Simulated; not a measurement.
# SbPd: from a guess to a relaxed structure, part 2 of 3

Where does this trial cell of SbPd go when cell and atoms are let free?

DFT PBE, scalar-relativistic, plane waves, PAW.

## 3. A loose first relaxation

File input.yaml:

```yaml
crystal:
  lattice:
    - [4.418927, 0.0, 0.0]
    - [0.0, 4.418927, 0.0]
    - [0.0, 0.0, 14.0]
  atoms:
    - { symbol: Sb, position: [0.0, 0.0, 0.5] }
    - { symbol: Pd, position: [0.5, 0.5, 0.5] }
  periodic: [true, true, false]
basis:
  ecutwfc: 420
kpoints:
  mp_grid: { grid: [4, 4, 1] }
hamiltonian:
  xc: pbe
scf:
  occupations: { method: gaussian, width: 0.1 }
  lower_state_search: "off"
output:
  forces: true
  stress: true
  eigenvalues: true
relax:
  adjacent_minimum: "off"
  f_tol: 0.04
  max_steps: 70
  cell: { stress_2d_tol: 0.16 }
```

Command:

```sh
$ dft run input.yaml --threads 1 --pin off --max-ram 2048MiB --backend cpu --events-out ev --progress --plain --runs-dir out
```

The program printed:

```text
Warning: crystal.periodic: the lattice vector that does not repeat stood 0.000° off the slab's normal, 14.000 Å along it as the deck builds it. The run solves the slab on a vector along the normal, 23.800 Å long, with every atom where it was (on the deck's vector they left 14.00 Å outside them, and the widest stretch free of ions among them is 0.00 Å). A fractional position that the run reports is one of the run's cell, which starts as this one, and not of the deck's: it goes into a deck with that cell's vectors. The slab on that cell runs as it stands in a deck that lists each atom with its symbol and moment, types crystal.periodic and leaves out crystal.checkpoint, crystal.saddle_side, crystal.structure_sha256, crystal.space_group, crystal.setting, crystal.reduce_to_primitive, crystal.supercell, crystal.defects and each atom's wyckoff. Where those keys changed the vectors of the plane, lay the indices of each lattice_plane and lattice_line anew on these rows. Along the normal they count this vector already. An outside_sphere can name other atoms there (type this run's as sites). In the order of the run's atom list the slab is: crystal.lattice: [[4.418927, 0.0, 0.0], [0.0, 4.418927, 0.0], [0.0, 0.0, 23.8]]; position: [0.0, 0.0, 0.2941176470588235]; position: [0.49999999999999994, 0.49999999999999994, 0.2941176470588235];
Warning: RAYON_NUM_THREADS=1 ignored (pool sized by the plan → 1); use --threads N
crystal.periodic: the lattice vector that does not repeat stood 0.000° off the slab's normal, 14.000 Å along it as the deck builds it. The run solves the slab on a vector along the normal, 23.800 Å long, with every atom where it was (on the deck's vector they left 14.00 Å outside them, and the widest stretch free of ions among them is 0.00 Å). A fractional position that the run reports is one of the run's cell, which starts as this one, and not of the deck's: it goes into a deck with that cell's vectors. The slab on that cell runs as it stands in a deck that lists each atom with its symbol and moment, types crystal.periodic and leaves out crystal.checkpoint, crystal.saddle_side, crystal.structure_sha256, crystal.space_group, crystal.setting, crystal.reduce_to_primitive, crystal.supercell, crystal.defects and each atom's wyckoff. Where those keys changed the vectors of the plane, lay the indices of each lattice_plane and lattice_line anew on these rows. Along the normal they count this vector already. An outside_sphere can name other atoms there (type this run's as sites). In the order of the run's atom list the slab is: crystal.lattice: [[4.418927, 0.0, 0.0], [0.0, 4.418927, 0.0], [0.0, 0.0, 23.8]]; position: [0.0, 0.0, 0.2941176470588235]; position: [0.49999999999999994, 0.49999999999999994, 0.2941176470588235];
Engine: dft, aarch64-unknown-linux-gnu
Pseudopotentials: kind: paw
Pseudopotential: Sb, paw, valence charge 15, recommended cutoff 420 eV (normal), Sb.paw
Pseudopotential: Pd, paw, valence charge 18, recommended cutoff 420 eV (normal), Pd.paw
Functional definition: PBE
  parameter kappa = 0.804
  parameter beta = 0.06672455060314922
  exchange = pbe_x(kappa = kappa, mu = beta*pi^2/3)
  correlation = pbe_c(beta = beta)
Crystal: 2 atoms, lattice volume = 464.741 Å³
Basis set: ecut = 420 eV, 9143 PW (Γ), exchange–correlation on 60×60×320 points (8 copies of the dense FFT grid, shifted against one another)
Bands: 21, of which v1, the nominal top of the filled ones, is band 17 counted from 1 (16 counted from 0)
Symmetry: 16 space group operations
Space group: P4/mmm (ITA 123), of the structure as read, at distance tolerance 7.7e-5 Å
k-points: 6 of 16
Non-local potential: Sb, projectors of the file, l = 0: 2, l = 1: 2, l = 2: 2, l = 3: 2
Non-local potential: Pd, projectors of the file, l = 0: 2, l = 1: 2, l = 2: 2, l = 3: 1
PAW form: soft (Blöchl's): semilocal exchange-correlation on the pseudo side does not see the compensation charge
PAW one-centre angular grid: Sb, 590 points (default); XC on 64 Gauss nodes
PAW one-centre angular grid: Pd, 590 points (default); XC on 64 Gauss nodes
Initial density: superposition of atomic densities (neutral atoms: chi_scale 0, normalization atom), corrected by the library's trained network
Initial wavefunctions: pseudopotential atomic-orbital guess
Functional: x = pbe(κ = 0.804, μ = 0.2195149727645171), c = pbe(β = 0.06672455060314922)
SCF iter   1: F=—  HF=-13455.000001 eV  |F-HF|=—  |Δ(HF+E_count)|=         —  Δρ=2.41e-3  dr2=2.18e-2  ethr=1.77e-3  ⟨swp⟩=10.7  Hψ=865  notcnv=0
preconditioner: auto → LDOS  [insulator: Δε(μ)=0.235 eV  Ē_g=5.612 eV  σ=0.100 eV  W_gap=0.75  n_scr=40 (ndim 8)  ℏωp=6.7 eV  f_vac=0.796  D(μ)=2.46/eV (n_scr^D=6)  ε∞_Penn≈2.4  β→1.0]
SCF iter   2: F=—  HF=-13455.003357 eV  |F-HF|=—  |Δ(HF+E_count)|=   3.36e-3  Δρ=1.29e-3  dr2=1.30e-2  ethr=6.61e-5  ⟨swp⟩=3.5  Hψ=359  notcnv=0  defer=1
SCF iter   3: F=—  HF=-13455.002402 eV  |F-HF|=—  |Δ(HF+E_count)|=   9.54e-4  Δρ=3.82e-4  dr2=1.07e-3  ethr=3.95e-5  ⟨swp⟩=2.5  Hψ=181  notcnv=0  defer=1
SCF iter   4: F=—  HF=-13455.002523 eV  |F-HF|=—  |Δ(HF+E_count)|=   1.21e-4  Δρ=3.77e-4  dr2=7.43e-4  ethr=3.24e-6  ⟨swp⟩=3.8  Hψ=279  notcnv=0  defer=1
SCF iter   5: F=—  HF=-13455.002475 eV  |F-HF|=—  |Δ(HF+E_count)|=   4.79e-5  Δρ=7.70e-5  dr2=3.34e-5  ethr=2.25e-6  ⟨swp⟩=1.5  Hψ=138  notcnv=0  defer=1
SCF iter   6: F=—  HF=-13455.002432 eV  |F-HF|=—  |Δ(HF+E_count)|=   4.34e-5  Δρ=1.72e-5  dr2=1.61e-6  ethr=1.01e-7  ⟨swp⟩=3.5  Hψ=268  notcnv=0  defer=1
SCF iter   7: F=—  HF=-13455.002432 eV  |F-HF|=—  |Δ(HF+E_count)|=   2.55e-7  Δρ=4.64e-6  dr2=1.71e-7  ethr=4.87e-9  ⟨swp⟩=2.3  Hψ=217  notcnv=0  defer=1
SCF iter   8: F=-13455.002432 eV  HF=-13455.002432 eV  |F-HF|=7.73e-9  |Δ(HF+E_count)|=   4.43e-8  Δρ=1.65e-6  dr2=1.29e-8  ethr=3.03e-10  ⟨swp⟩=13.7  Hψ=750  notcnv=0
SCF 1 converged in 8 iterations: F = -13455.002432 eV  dr2 = 1.29e-8
relax step   1: F+E_penalty+E_count = -13455.00243210 eV  Δ(F+E_penalty+E_count) = +0.000e0 eV  max|allowed force component| = 2.524e-28 eV/Å  Δτ_max = 0.0000 Å  P = -6.162 N/m  Ω = 464.741 Å³  fix = [c, alpha, beta]  reactions: c +0.000 N/m  (8 SCF iters, dr2 threshold 1.00e-7 eV, accepted)
Crystal: 2 atoms, lattice volume = 420.533 Å³
Basis set: ecut = 420 eV, 8115 PW (Γ), exchange–correlation on 60×60×320 points (8 copies of the dense FFT grid, shifted against one another)
Initial density: handed on by an earlier stage of this run
Initial wavefunctions: those handed on with the density
iter 1 solved again at ethr=6.61e-4 eV; its pass at ethr=3.10e-3 eV (dr2=2.18e-1 eV) is discarded
SCF iter   1: F=—  HF=-13455.744541 eV  |F-HF|=—  |Δ(HF+E_count)|=         —  Δρ=5.44e-3  dr2=2.20e-1  ethr=6.61e-4  ⟨swp⟩=2.0  Hψ=925  notcnv=0
preconditioner: auto → LDOS  [insulator: Δε(μ)=0.231 eV  Ē_g=5.899 eV  σ=0.100 eV  W_gap=0.78  n_scr=40 (ndim 8)  ℏωp=7.0 eV  f_vac=0.799  D(μ)=2.94/eV (n_scr^D=8)  ε∞_Penn≈2.4  β→1.0]
SCF iter   2: F=—  HF=-13455.711000 eV  |F-HF|=—  |Δ(HF+E_count)|=   3.35e-2  Δρ=1.72e-3  dr2=5.54e-3  ethr=6.61e-4  ⟨swp⟩=2.2  Hψ=181  notcnv=0
SCF iter   3: F=—  HF=-13455.717525 eV  |F-HF|=—  |Δ(HF+E_count)|=   6.53e-3  Δρ=8.41e-4  dr2=3.18e-3  ethr=1.68e-5  ⟨swp⟩=3.3  Hψ=304  notcnv=0  defer=2
SCF iter   4: F=—  HF=-13455.717086 eV  |F-HF|=—  |Δ(HF+E_count)|=   4.39e-4  Δρ=1.21e-4  dr2=4.02e-5  ethr=9.64e-6  ⟨swp⟩=2.8  Hψ=196  notcnv=0  defer=2
SCF iter   5: F=—  HF=-13455.717096 eV  |F-HF|=—  |Δ(HF+E_count)|=   1.05e-5  Δρ=3.54e-5  dr2=4.76e-6  ethr=1.22e-7  ⟨swp⟩=3.2  Hψ=274  notcnv=0  defer=2
SCF iter   6: F=—  HF=-13455.717097 eV  |F-HF|=—  |Δ(HF+E_count)|=   4.47e-7  Δρ=6.72e-6  dr2=2.61e-7  ethr=1.44e-8  ⟨swp⟩=3.7  Hψ=268  notcnv=0  defer=2
SCF iter   7: F=-13455.717097 eV  HF=-13455.717097 eV  |F-HF|=2.16e-9  |Δ(HF+E_count)|=   2.35e-7  Δρ=2.54e-6  dr2=6.17e-8  ethr=6.06e-10  ⟨swp⟩=12.2  Hψ=723  notcnv=0
SCF 2 converged in 7 iterations: F = -13455.717097 eV  dr2 = 6.17e-8
relax step   2: F+E_penalty+E_count = -13455.71709695 eV  Δ(F+E_penalty+E_count) = -7.147e-1 eV  max|allowed force component| = 3.144e-26 eV/Å  Δτ_max = 0.0000 Å  P = -6.016 N/m  Ω = 420.533 Å³  energy of the carried Pulay correction = +1.160e-3 eV  fix = [c, alpha, beta]  reactions: c +0.000 N/m  (7 SCF iters, dr2 threshold 2.00e-7 eV, accepted)
Crystal: 2 atoms, lattice volume = 378.534 Å³
Basis set: ecut = 420 eV, 7447 PW (Γ), exchange–correlation on 60×60×320 points (8 copies of the dense FFT grid, shifted against one another)
iter 1 solved again at ethr=5.67e-4 eV; its pass at ethr=3.10e-3 eV (dr2=1.87e-1 eV) is discarded
SCF iter   1: F=—  HF=-13456.352418 eV  |F-HF|=—  |Δ(HF+E_count)|=         —  Δρ=5.46e-3  dr2=1.88e-1  ethr=5.67e-4  ⟨swp⟩=2.3  Hψ=945  notcnv=0
preconditioner: auto → LDOS  [insulator: Δε(μ)=0.154 eV  Ē_g=6.454 eV  σ=0.100 eV  W_gap=0.65  n_scr=40 (ndim 8)  ℏωp=7.4 eV  f_vac=0.799  D(μ)=3.18/eV (n_scr^D=8)  ε∞_Penn≈2.3  β→1.0]
SCF iter   2: F=—  HF=-13456.319069 eV  |F-HF|=—  |Δ(HF+E_count)|=   3.33e-2  Δρ=2.33e-3  dr2=1.04e-2  ethr=5.67e-4  ⟨swp⟩=2.7  Hψ=199  notcnv=0
SCF iter   3: F=—  HF=-13456.326348 eV  |F-HF|=—  |Δ(HF+E_count)|=   7.28e-3  Δρ=1.65e-3  dr2=1.38e-2  ethr=3.15e-5  ⟨swp⟩=2.8  Hψ=273  notcnv=0  defer=2
SCF iter   4: F=—  HF=-13456.324400 eV  |F-HF|=—  |Δ(HF+E_count)|=   1.95e-3  Δρ=1.40e-4  dr2=7.10e-5  ethr=3.15e-5  ⟨swp⟩=2.3  Hψ=187  notcnv=0  defer=2
SCF iter   5: F=—  HF=-13456.324522 eV  |F-HF|=—  |Δ(HF+E_count)|=   1.22e-4  Δρ=6.30e-5  dr2=1.19e-5  ethr=2.15e-7  ⟨swp⟩=3.5  Hψ=295  notcnv=0  defer=3
SCF iter   6: F=—  HF=-13456.324520 eV  |F-HF|=—  |Δ(HF+E_count)|=   1.41e-6  Δρ=1.22e-5  dr2=2.06e-7  ethr=3.60e-8  ⟨swp⟩=2.8  Hψ=240  notcnv=0  defer=3
SCF iter   7: F=-13456.324520 eV  HF=-13456.324520 eV  |F-HF|=1.39e-8  |Δ(HF+E_count)|=   1.20e-7  Δρ=3.88e-6  dr2=3.90e-8  ethr=6.06e-10  ⟨swp⟩=14.2  Hψ=761  notcnv=0
SCF 3 converged in 7 iterations: F = -13456.324520 eV  dr2 = 3.90e-8
relax step   3: F+E_penalty+E_count = -13456.32452039 eV  Δ(F+E_penalty+E_count) = -6.074e-1 eV  max|allowed force component| = 3.787e-29 eV/Å  Δτ_max = 0.0000 Å  P = -4.669 N/m  Ω = 378.534 Å³  energy of the carried Pulay correction = +2.376e-3 eV  fix = [c, alpha, beta]  reactions: c +0.000 N/m  (7 SCF iters, dr2 threshold 2.00e-7 eV, accepted)
Crystal: 2 atoms, lattice volume = 338.744 Å³
Basis set: ecut = 420 eV, 6607 PW (Γ), exchange–correlation on 60×60×320 points (8 copies of the dense FFT grid, shifted against one another)
iter 1 solved again at ethr=6.64e-4 eV; its pass at ethr=3.10e-3 eV (dr2=2.19e-1 eV) is discarded
SCF iter   1: F=—  HF=-13456.682153 eV  |F-HF|=—  |Δ(HF+E_count)|=         —  Δρ=6.67e-3  dr2=2.19e-1  ethr=6.64e-4  ⟨swp⟩=2.0  Hψ=929  notcnv=0
preconditioner: auto → LDOS  [insulator: Δε(μ)=0.352 eV  Ē_g=7.007 eV  σ=0.100 eV  W_gap=0.50  n_scr=42 (ndim 8)  ℏωp=7.8 eV  f_vac=0.799  D(μ)=5.09/eV (n_scr^D=12)  ε∞_Penn≈2.2  β→1.0]
SCF iter   2: F=—  HF=-13456.648767 eV  |F-HF|=—  |Δ(HF+E_count)|=   3.34e-2  Δρ=2.92e-3  dr2=5.79e-2  ethr=6.64e-4  ⟨swp⟩=2.5  Hψ=186  notcnv=0
SCF iter   3: F=—  HF=-13456.647965 eV  |F-HF|=—  |Δ(HF+E_count)|=   8.03e-4  Δρ=1.73e-3  dr2=1.41e-2  ethr=1.76e-4  ⟨swp⟩=2.2  Hψ=178  notcnv=0
SCF iter   4: F=—  HF=-13456.647194 eV  |F-HF|=—  |Δ(HF+E_count)|=   7.71e-4  Δρ=7.48e-4  dr2=2.35e-3  ethr=4.26e-5  ⟨swp⟩=2.5  Hψ=222  notcnv=0  defer=2
SCF iter   5: F=—  HF=-13456.646934 eV  |F-HF|=—  |Δ(HF+E_count)|=   2.59e-4  Δρ=1.80e-4  dr2=1.31e-4  ethr=7.13e-6  ⟨swp⟩=3.0  Hψ=236  notcnv=0  defer=2
SCF iter   6: F=—  HF=-13456.646890 eV  |F-HF|=—  |Δ(HF+E_count)|=   4.44e-5  Δρ=6.11e-5  dr2=2.16e-5  ethr=3.96e-7  ⟨swp⟩=3.0  Hψ=210  notcnv=0  defer=2
SCF iter   7: F=—  HF=-13456.646893 eV  |F-HF|=—  |Δ(HF+E_count)|=   3.30e-6  Δρ=1.66e-5  dr2=1.73e-6  ethr=6.56e-8  ⟨swp⟩=3.3  Hψ=250  notcnv=0  defer=2
SCF iter   8: F=-13456.646893 eV  HF=-13456.646893 eV  |F-HF|=7.47e-9  |Δ(HF+E_count)|=   2.41e-7  Δρ=5.17e-6  dr2=1.13e-7  ethr=6.06e-10  ⟨swp⟩=11.2  Hψ=865  notcnv=0
SCF 4 converged in 8 iterations: F = -13456.646893 eV  dr2 = 1.13e-7
relax step   4: F+E_penalty+E_count = -13456.64689338 eV  Δ(F+E_penalty+E_count) = -3.224e-1 eV  max|allowed force component| = 2.524e-29 eV/Å  Δτ_max = 0.0000 Å  P = -1.040 N/m  Ω = 338.744 Å³  energy of the carried Pulay correction = +3.645e-3 eV  fix = [c, alpha, beta]  reactions: c +0.000 N/m  (8 SCF iters, dr2 threshold 2.00e-7 eV, accepted)
Crystal: 2 atoms, lattice volume = 331.200 Å³
Basis set: ecut = 420 eV, 6463 PW (Γ), exchange–correlation on 60×60×320 points (8 copies of the dense FFT grid, shifted against one another)
iter 1 solved again at ethr=4.36e-5 eV; its pass at ethr=3.10e-3 eV (dr2=1.44e-2 eV) is discarded
SCF iter   1: F=—  HF=-13456.660256 eV  |F-HF|=—  |Δ(HF+E_count)|=         —  Δρ=1.88e-3  dr2=1.44e-2  ethr=4.36e-5  ⟨swp⟩=2.0  Hψ=819  notcnv=0
preconditioner: auto → LDOS  [insulator: Δε(μ)=0.387 eV  Ē_g=7.267 eV  σ=0.100 eV  W_gap=0.52  n_scr=34 (ndim 8)  ℏωp=7.9 eV  f_vac=0.799  D(μ)=5.17/eV (n_scr^D=12)  ε∞_Penn≈2.2  β→1.0]
SCF iter   2: F=—  HF=-13456.657996 eV  |F-HF|=—  |Δ(HF+E_count)|=   2.26e-3  Δρ=9.49e-4  dr2=5.06e-3  ethr=4.36e-5  ⟨swp⟩=2.0  Hψ=139  notcnv=0
SCF iter   3: F=—  HF=-13456.657824 eV  |F-HF|=—  |Δ(HF+E_count)|=   1.72e-4  Δρ=5.32e-4  dr2=1.28e-3  ethr=1.53e-5  ⟨swp⟩=2.2  Hψ=174  notcnv=0
SCF iter   4: F=—  HF=-13456.657909 eV  |F-HF|=—  |Δ(HF+E_count)|=   8.51e-5  Δρ=2.72e-4  dr2=3.51e-4  ethr=3.89e-6  ⟨swp⟩=2.0  Hψ=183  notcnv=0
SCF iter   5: F=—  HF=-13456.657884 eV  |F-HF|=—  |Δ(HF+E_count)|=   2.58e-5  Δρ=4.56e-5  dr2=1.21e-5  ethr=1.06e-6  ⟨swp⟩=2.7  Hψ=191  notcnv=0
SCF iter   6: F=—  HF=-13456.657841 eV  |F-HF|=—  |Δ(HF+E_count)|=   4.23e-5  Δρ=1.03e-5  dr2=1.31e-6  ethr=3.67e-8  ⟨swp⟩=2.8  Hψ=236  notcnv=0
SCF iter   7: F=-13456.657842 eV  HF=-13456.657842 eV  |F-HF|=3.57e-8  |Δ(HF+E_count)|=   1.31e-7  Δρ=6.31e-6  dr2=1.57e-7  ethr=6.06e-10  ⟨swp⟩=9.7  Hψ=840  notcnv=0
SCF 5 converged in 7 iterations: F = -13456.657842 eV  dr2 = 1.57e-7
relax step   5: F+E_penalty+E_count = -13456.65784160 eV  Δ(F+E_penalty+E_count) = -1.095e-2 eV  max|allowed force component| = 1.830e-26 eV/Å  Δτ_max = 0.0000 Å  P = -0.020 N/m  Ω = 331.200 Å³  energy of the carried Pulay correction = +3.900e-3 eV  fix = [c, alpha, beta]  reactions: c +0.000 N/m  (7 SCF iters, dr2 threshold 2.00e-7 eV, accepted)
Basis set: ecut = 420 eV, 6463 PW (Γ), exchange–correlation on 50×50×320 points (8 copies of the dense FFT grid, shifted against one another)
Initial wavefunctions: pseudopotential atomic-orbital guess (no wavefunctions were taken with the density)
iter 1 solved again at ethr=4.21e-7 eV; its pass at ethr=3.10e-3 eV (dr2=1.39e-4 eV) is discarded
SCF iter   1: F=—  HF=-13456.653637 eV  |F-HF|=—  |Δ(HF+E_count)|=         —  Δρ=2.12e-4  dr2=2.23e-5  ethr=4.21e-7  ⟨swp⟩=6.0  Hψ=1499  notcnv=0
preconditioner: auto → LDOS  [insulator: Δε(μ)=0.411 eV  Ē_g=7.310 eV  σ=0.100 eV  W_gap=0.60  n_scr=34 (ndim 8)  ℏωp=7.9 eV  f_vac=0.799  D(μ)=5.35/eV (n_scr^D=24)  ε∞_Penn≈2.2  β→1.0]
SCF iter   2: F=—  HF=-13456.653680 eV  |F-HF|=—  |Δ(HF+E_count)|=   4.24e-5  Δρ=9.07e-5  dr2=2.04e-5  ethr=6.75e-8  ⟨swp⟩=2.8  Hψ=249  notcnv=0
SCF iter   3: F=—  HF=-13456.653670 eV  |F-HF|=—  |Δ(HF+E_count)|=   9.10e-6  Δρ=1.95e-5  dr2=1.01e-6  ethr=6.19e-8  ⟨swp⟩=3.0  Hψ=257  notcnv=0
SCF iter   4: F=—  HF=-13456.653538 eV  |F-HF|=—  |Δ(HF+E_count)|=   1.32e-4  Δρ=1.08e-5  dr2=6.70e-7  ethr=3.07e-9  ⟨swp⟩=3.3  Hψ=280  notcnv=0
SCF iter   5: F=—  HF=-13456.653539 eV  |F-HF|=—  |Δ(HF+E_count)|=   2.16e-7  Δρ=7.08e-6  dr2=2.19e-7  ethr=2.03e-9  ⟨swp⟩=1.8  Hψ=162  notcnv=0
SCF iter   6: F=—  HF=-13456.653539 eV  |F-HF|=—  |Δ(HF+E_count)|=   3.72e-7  Δρ=1.50e-6  dr2=1.21e-8  ethr=6.64e-10  ⟨swp⟩=3.3  Hψ=241  notcnv=0
SCF iter   7: F=—  HF=-13456.653539 eV  |F-HF|=—  |Δ(HF+E_count)|=   4.05e-8  Δρ=5.20e-7  dr2=1.68e-9  ethr=3.65e-11  ⟨swp⟩=2.8  Hψ=246  notcnv=0
SCF iter   8: F=-13456.653539 eV  HF=-13456.653539 eV  |F-HF|=4.11e-10  |Δ(HF+E_count)|=   2.79e-9  Δρ=1.48e-7  dr2=4.02e-11  ethr=1.00e-12  ⟨swp⟩=10.2  Hψ=839  notcnv=0
SCF 6 converged in 8 iterations: F = -13456.653539 eV  dr2 = 4.02e-11
relax step   6: F+E_penalty+E_count = -13456.65353901 eV  Δ(F+E_penalty+E_count) = +4.303e-3 eV  max|allowed force component| = 2.279e-26 eV/Å  Δτ_max = 0.0000 Å  P = -0.020 N/m  Ω = 331.200 Å³  fix = [c, alpha, beta]  reactions: c +0.000 N/m  stress off target by 1.96e-2 N/m on what of the cell is left free  SCF on the basis re-selected at this cell (its energy is not comparable with the rows above)  (8 SCF iters)
basis re-selected at this cell: Δ(F+E_penalty+E_count) = +4.303e-3 eV, ΔP = +0.000 N/m vs the last step (what re-selecting the basis moved, of the pressure what is left beyond the Pulay correction that the steps carried, after the strain that the cell walked since its last selection, with what the two solves' SCF thresholds leave and, on support functions, any second-order correction that the steps lacked; it is no measure of the basis error at this ecutwfc). The dense FFT grid was sized anew with the basis: this SCF ran on 25×25×160 points, the steps before it on 30×30×160, so part of this shift can come from that change (see relax.cell in the input reference). This SCF's stress stands 1.96e-2 N/m from its target on what of the cell is left free (relax.cell.stress_2d_tol is 1.60e-1 N/m) and its largest allowed force component is 2.28e-26 eV/Å (relax.f_tol is 4.00e-2 eV/Å): within both
SCF converged after 8 iterations
Free energy (F): -13456.653539 eV
Harris-Foulkes:  -13456.653539 eV  (|F-HF|=4.11e-10)
Internal energy: -13456.626782 eV  (E = F + TS)
E sigma→0 (E₀):  -13456.640160 eV
Entropy (-TS):   -0.026757 eV (-13.379 meV/atom)
Fermi energy:    -4.840591 eV
--- Per-component energies (eV) ---
  E_band       = -970.925902
  E_kinetic    = 721.556790
  E_local      = -41605.634238  (includes V_loc(G=0)·N_el)
  E_nonlocal   = 580.909714
  E_hartree    = 20232.799505
  E_xc         = -305.726261
  E_vxc        = -305.901445  (∫ρ·V_xc dr)
  E_paw        = -8327.706168  (= ΣΔE_a)
  E_vpaw       = -827.455994  (= ΣTr[D̂ρ^β])
  E_aug_tail   = 0.000201  (compensation charges beyond the density's cutoff)
  E_ewald      = 15247.173678
  E_smearing   = -0.026757  (= −TS)
  E_closure    = 0.000000  (closes the sum)
  Σ components = -13456.653539   (vs F -13456.653539, Δ=0.00e0)
--- Forces (eV/Å), atoms counted from 1 ---
  atom   1  Sb    -0.00000000     0.00000000     0.00000000
  atom   2  Pd    -0.00000000    -0.00000000     0.00000000
  max |Σ_I F_I| component: 5.71e-26 eV/Å
--- 2D stress c σ (N/m, compression-positive) ---
       -0.019552       0.000000       0.000000
        0.000000      -0.019552       0.000000
        0.000000       0.000000       0.000000
  P = ½ c Tr σ = -0.0196 N/m
--- Band table (eV; the first three rows and the last of 6) ---
  k-point 0: bands = ["-89.0499", "-54.9461", "-54.9461", "-54.5423", "-33.9548", "-33.8909", "-33.8909", "-33.8509", "-33.8235", "-15.3789", "-8.3271", "-7.7434", "-7.0504", "-7.0504", "-6.8857", "-6.8190", "-4.1181", "-4.1181", "-1.0178 (-1.0184°)", "-0.2929", "0.1190"]
  k-point 1: bands = ["-89.0497", "-54.9499", "-54.9466", "-54.5421", "-33.9490", "-33.8936", "-33.8904", "-33.8441", "-33.8124", "-14.7789", "-8.8184", "-8.5856", "-7.8649", "-7.0657", "-7.0376", "-5.9630", "-5.4066", "-2.2869", "-0.2583 (-0.2592°)", "0.1235", "0.9676"]
  k-point 2: bands = ["-89.0496", "-54.9537", "-54.9471", "-54.5420", "-33.9436", "-33.8963", "-33.8900", "-33.8374", "-33.8010", "-13.8361", "-10.3234", "-9.1423", "-8.1821", "-7.0928", "-7.0247", "-6.2606", "-3.8683", "-1.6728", "0.1326", "1.1914", "1.8607"]
  k-point 5: bands = ["-89.0495", "-54.9518", "-54.9518", "-54.5415", "-33.9424", "-33.8968", "-33.8968", "-33.8576", "-33.7827", "-13.8579", "-7.7301", "-7.7301", "-7.4293", "-7.4293", "-6.9917", "-6.8988", "-5.5683", "-4.4689", "-3.4161", "1.1501", "2.2976"]
  ° read free of the cell's end (the report's vacuum.weakly_bound_levels)
--- Relaxed structure (5 steps of the walk, 5 accepted, 1 SCFs on fresh bases) ---
  F+E_penalty+E_count = -13456.65353901 eV   max|allowed force component| = 2.279e-26 eV/Å   (the final SCF, on the basis selected at the relaxed cell)
  cell:  # Å, volume = 331.2005 Å³
    - [3.7304137010340765, 1.318464239670631e-33, 0.0]
    - [1.318464239670631e-33, 3.7304137010340765, 0.0]
    - [0.0, 0.0, 23.8]
  atoms:
    - { symbol: Sb, position: [3.2472354204281097e-43, -4.059044275535137e-44, 0.2941176470588235] }
    - { symbol: Pd, position: [0.49999999999999983, 0.49999999999999983, 0.2941176470588235] }
```

It took 27 s on 1 thread of Arm Neoverse V1, shared host; peak memory 0.53 GiB.

Relaxation path:

```tsv
step	energy from step 1 (eV/cell)	largest force component (eV/Å)	area (Å²)
1	0.0000	0.0000	19.527
2	-0.7147	0.0000	17.669
3	-1.3221	0.0000	15.905
4	-1.6445	0.0000	14.233
5	-1.6554	0.0000	13.916
6	-1.6511	0.0000	13.916
```

Step 1 is the start. The plane-wave basis is chosen anew at step 6, where the geometry repeats and the energy can jump. The program itself set the box along c to 23.8 Å, to cut off the images.

```tsv
	before	after
a (Å)	4.419	3.730
b (Å)	4.419	3.730
γ (°)	90.0	90.0
area (Å²/atom)	9.76	6.96
thickness between outermost nuclei (Å)	0.00	0.00
shortest distance (Å)	3.125	2.638
layer group	p4/mmm (No. 61)	p4/mmm (No. 61)
```

(Part 2 of 3 ends here.)
